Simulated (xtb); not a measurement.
# CH5GaOSi (SMILES O=[C]([SiH3])[GaH2]) at GFN2-xTB

What is the vertical ionisation energy of CH5GaOSi at GFN2-xTB? 

Program for the calculation: xtb 6.7.1.

## (1) Starting point

CH5GaOSi has 9 atoms, charge 0, and is taken as a singlet. SMILES: `O=[C]([SiH3])[GaH2]`. The shape comes from GFN2-xTB, which is rough for such elements, and wasn't checked as a minimum.

Bond lengths: O1–C2 1.218 Å, C2–Si3 1.928 Å, C2–Ga4 2.089 Å, Si3–H5 1.464 Å, Si3–H6 1.465 Å, Si3–H7 1.458 Å, Ga4–H8 1.591 Å, Ga4–H9 1.636 Å. Some angles: O1–C2–Si3 120.4°, O1–C2–Ga4 100.6°, Si3–C2–Ga4 139.0°, C2–Si3–H5 104.9°, C2–Si3–H6 105.0°, C2–Si3–H7 108.6°, C2–Ga4–H8 103.8°, C2–Ga4–H9 134.2°, H5–Si3–H6 111.6°, H5–Si3–H7 112.9°.

## (2) The charge distribution at GFN2-xTB

xcontrol

```
$cube
   step=0.5
$write
   density=true
$end
```

struc.xyz

```xyz
9
start
O      1.11376000    -1.27891000    -0.21902000
C      0.32239000    -0.36581000    -0.06752000
Si     0.70785000     1.38556000    -0.77425000
Ga    -1.18324000    -1.33771000     1.00667000
H     -0.31898000     1.61392000    -1.79310000
H      0.55269000     2.29666000     0.36239000
H      2.05936000     1.37802000    -1.32097000
H     -0.64901000    -2.83034000     1.14383000
H     -2.60481000    -0.86139000     1.66196000
```

On the command line:

```
xtb struc.xyz --input xcontrol --gfn 2 -c 0 > out.txt
```

Log:

```text
* xtb version 6.7.1
[...]
          :  # basis functions                  33          :
[...]
          :  # electrons                        22          :
[...]
          :  Hamiltonian                  GFN2-xTB          :
[...]
          :  net charge                          0          :
          :  unpaired electrons                  0          :
[...]
   *** convergence criteria satisfied after 12 iterations ***
[...]
         ::                     SUMMARY                     ::
         :::::::::::::::::::::::::::::::::::::::::::::::::::::
         :: total energy             -11.604363215026 Eh    ::
         :: gradient norm              0.000349382133 Eh/a0 ::
         :: HOMO-LUMO gap              1.730433044721 eV    ::
         ::.................................................::
         :: SCC energy               -11.684710879430 Eh    ::
         :: -> isotropic ES            0.036305101939 Eh    ::
         :: -> anisotropic ES          0.004270178741 Eh    ::
         :: -> anisotropic XC          0.000687342896 Eh    ::
         :: -> dispersion             -0.005288087616 Eh    ::
         :: repulsion energy           0.080347664404 Eh    ::
         :: add. restraining           0.000000000000 Eh    ::
         :: total charge              -0.000000000000 e     ::
         :::::::::::::::::::::::::::::::::::::::::::::::::::::
[...]
        11        2.0000           -0.3597625              -9.7896 (HOMO)
        12                         -0.2961703              -8.0592 (LUMO)
[...]
     #   Z          covCN         q      C6AA      α(0)
     1   8 O        0.943    -0.270    19.214     5.879
     2   6 C        2.564     0.034    27.280     8.538
     3  14 Si       3.631     0.439    99.227    19.109
     4  31 Ga       2.685     0.158   214.722    32.861
     5   1 H        0.918    -0.062     4.409     3.284
     6   1 H        0.918    -0.064     4.446     3.298
     7   1 H        0.920    -0.054     4.189     3.201
     8   1 H        0.893    -0.075     4.777     3.420
     9   1 H        0.871    -0.106     5.795     3.770
[...]
     #   Z sym  total        # sym  WBO       # sym  WBO       # sym  WBO
 ---------------------------------------------------------------------------
     1   8 O    2.286 --     2 C    1.912     4 Ga   0.293
     2   6 C    3.680 --     1 O    1.912     3 Si   0.777     4 Ga   0.723
     3  14 Si   3.606 --     7 H    0.899     5 H    0.888     6 H    0.887
                             2 C    0.777
     4  31 Ga   2.637 --     8 H    0.770     9 H    0.757     2 C    0.723
                             1 O    0.293
     5   1 H    0.996 --     3 Si   0.888
     6   1 H    0.996 --     3 Si   0.887
     7   1 H    0.995 --     3 Si   0.899
     8   1 H    0.993 --     4 Ga   0.770
     9   1 H    0.988 --     4 Ga   0.757
 ---------------------------------------------------------------------------
[...]
molecular dipole:
                 x           y           z       tot (Debye)
 q only:        0.060       1.346      -0.426
   full:        0.005       1.107      -0.336       2.941
molecular quadrupole (traceless):
[...]
          | TOTAL ENERGY              -11.604363215026 Eh   |
          | GRADIENT NORM               0.000349382133 Eh/α |
          | HOMO-LUMO GAP               1.730433044721 eV   |
           -------------------------------------------------
[...]
```

Standard error:

```text
normal termination of xtb
```

Run time: 0.23 s. Hardware: 1 thread of Intel Xeon 6975P-C (Granite Rapids), shared host.

Atomic charges (e):

| atom | Mulliken |
| --- | --- |
| O1 | -0.270 |
| C2 | +0.034 |
| Si3 | +0.439 |
| Ga4 | +0.158 |
| H5 | -0.062 |
| H6 | -0.064 |
| H7 | -0.054 |
| H8 | -0.075 |
| H9 | -0.106 |

## (3) The doublet cation at the same level

.CHRG

```
1
```

.UHF

```
1
```

xtb.inp

```
$cube
   step=0.4
$write
   density=true
   spin density=true
$end
```

geom.xyz

```xyz
9
start
O      1.11376000    -1.27891000    -0.21902000
C      0.32239000    -0.36581000    -0.06752000
Si     0.70785000     1.38556000    -0.77425000
Ga    -1.18324000    -1.33771000     1.00667000
H     -0.31898000     1.61392000    -1.79310000
H      0.55269000     2.29666000     0.36239000
H      2.05936000     1.37802000    -1.32097000
H     -0.64901000    -2.83034000     1.14383000
H     -2.60481000    -0.86139000     1.66196000
```

On the command line:

```
xtb geom.xyz -I xtb.inp | tee xtb.out
```

Log:

```text
* xtb version 6.7.1
[...]
          :  # basis functions                  33          :
[...]
          :  # electrons                        21          :
[...]
          :  Hamiltonian                  GFN2-xTB          :
[...]
          :  net charge                          1          :
          :  unpaired electrons                  1          :
[...]
   *** convergence criteria satisfied after 13 iterations ***
[...]
         ::                     SUMMARY                     ::
         :::::::::::::::::::::::::::::::::::::::::::::::::::::
         :: total energy             -11.139165307691 Eh    ::
         :: gradient norm              0.113162705117 Eh/a0 ::
         :: HOMO-LUMO gap              1.388329126301 eV    ::
         ::.................................................::
         :: SCC energy               -11.219512972095 Eh    ::
         :: -> isotropic ES            0.127690072346 Eh    ::
         :: -> anisotropic ES         -0.005329067435 Eh    ::
         :: -> anisotropic XC         -0.001245529271 Eh    ::
         :: -> dispersion             -0.004307250352 Eh    ::
         :: repulsion energy           0.080347664404 Eh    ::
         :: add. restraining           0.000000000000 Eh    ::
         :: total charge               1.000000000000 e     ::
         :::::::::::::::::::::::::::::::::::::::::::::::::::::
[...]
        11        1.0000           -0.5721272             -15.5684 (HOMO)
        12                         -0.5211070             -14.1800 (LUMO)
[...]
     #   Z          covCN         q      C6AA      α(0)
     1   8 O        0.943    -0.093    16.378     5.428
     2   6 C        2.564     0.077    26.314     8.386
     3  14 Si       3.631     0.510    97.460    18.938
     4  31 Ga       2.685     0.368   209.454    32.456
     5   1 H        0.918     0.023     2.687     2.564
     6   1 H        0.918     0.020     2.738     2.588
     7   1 H        0.920     0.029     2.598     2.521
     8   1 H        0.893     0.020     2.746     2.593
     9   1 H        0.871     0.045     2.393     2.422
[...]
     #   Z sym  total        # sym  WBO       # sym  WBO       # sym  WBO
 ---------------------------------------------------------------------------
     1   8 O    2.499 --     2 C    2.156     4 Ga   0.230
     2   6 C    3.516 --     1 O    2.156     3 Si   0.616     4 Ga   0.528
     3  14 Si   3.366 --     7 H    0.883     6 H    0.872     5 H    0.868
                             2 C    0.616
     4  31 Ga   2.285 --     8 H    0.737     9 H    0.708     2 C    0.528
                             1 O    0.230
     5   1 H    0.999 --     3 Si   0.868
     6   1 H    0.999 --     3 Si   0.872
     7   1 H    0.996 --     3 Si   0.883
     8   1 H    0.997 --     4 Ga   0.737     9 H    0.184
     9   1 H    0.988 --     4 Ga   0.708     8 H    0.184
 ---------------------------------------------------------------------------
[...]
molecular dipole:
                 x           y           z       tot (Debye)
 q only:       -0.416       0.628       0.030
   full:       -0.369       0.446       0.043       1.476
molecular quadrupole (traceless):
[...]
          | TOTAL ENERGY              -11.139165307691 Eh   |
          | GRADIENT NORM               0.113162705117 Eh/α |
          | HOMO-LUMO GAP               1.388329126301 eV   |
           -------------------------------------------------
[...]
```

Standard error:

```text
normal termination of xtb
```

Run time: 0.44 s. Hardware: 1 thread of Intel Xeon 6975P-C (Granite Rapids), shared host.

Atomic charges (e):

| atom | Mulliken |
| --- | --- |
| O1 | -0.093 |
| C2 | +0.077 |
| Si3 | +0.510 |
| Ga4 | +0.368 |
| H5 | +0.023 |
| H6 | +0.020 |
| H7 | +0.029 |
| H8 | +0.020 |
| H9 | +0.045 |

## (4) Summary of results

Level: GFN2-xTB.

| quantity | value |
| --- | --- |
| singlet CH5GaOSi: total energy | -11.60436 Eh |
| singlet CH5GaOSi: dipole moment | 2.94 D |
| singlet CH5GaOSi: HOMO energy | -9.79 eV |
| singlet CH5GaOSi: LUMO energy | -8.06 eV |
| singlet CH5GaOSi: HOMO–LUMO gap | 1.73 eV |
| singlet CH5GaOSi: dispersion energy | -13.88 kJ/mol |
| singlet CH5GaOSi: mean polarisability (D4 model) | 83.4 bohr³ |
| doublet cation: total energy | -11.13917 Eh |
| doublet cation: HOMO energy (partly filled) | -15.57 eV |
| doublet cation: LUMO energy | -14.18 eV |
| doublet cation: dispersion energy | -11.31 kJ/mol |
| doublet cation: mean polarisability (D4 model) | 77.9 bohr³ |
| vertical ionisation energy (to the doublet cation) | 12.659 eV |

**Reading.** The vertical ionisation energy comes to 12.66 eV (292 kcal/mol). xTB total energies overstate such differences by several eV unless an empirical shift is taken off; none is applied here. Mulliken charges (doublet cation) run from -0.09 on O1 to +0.51 on Si3.
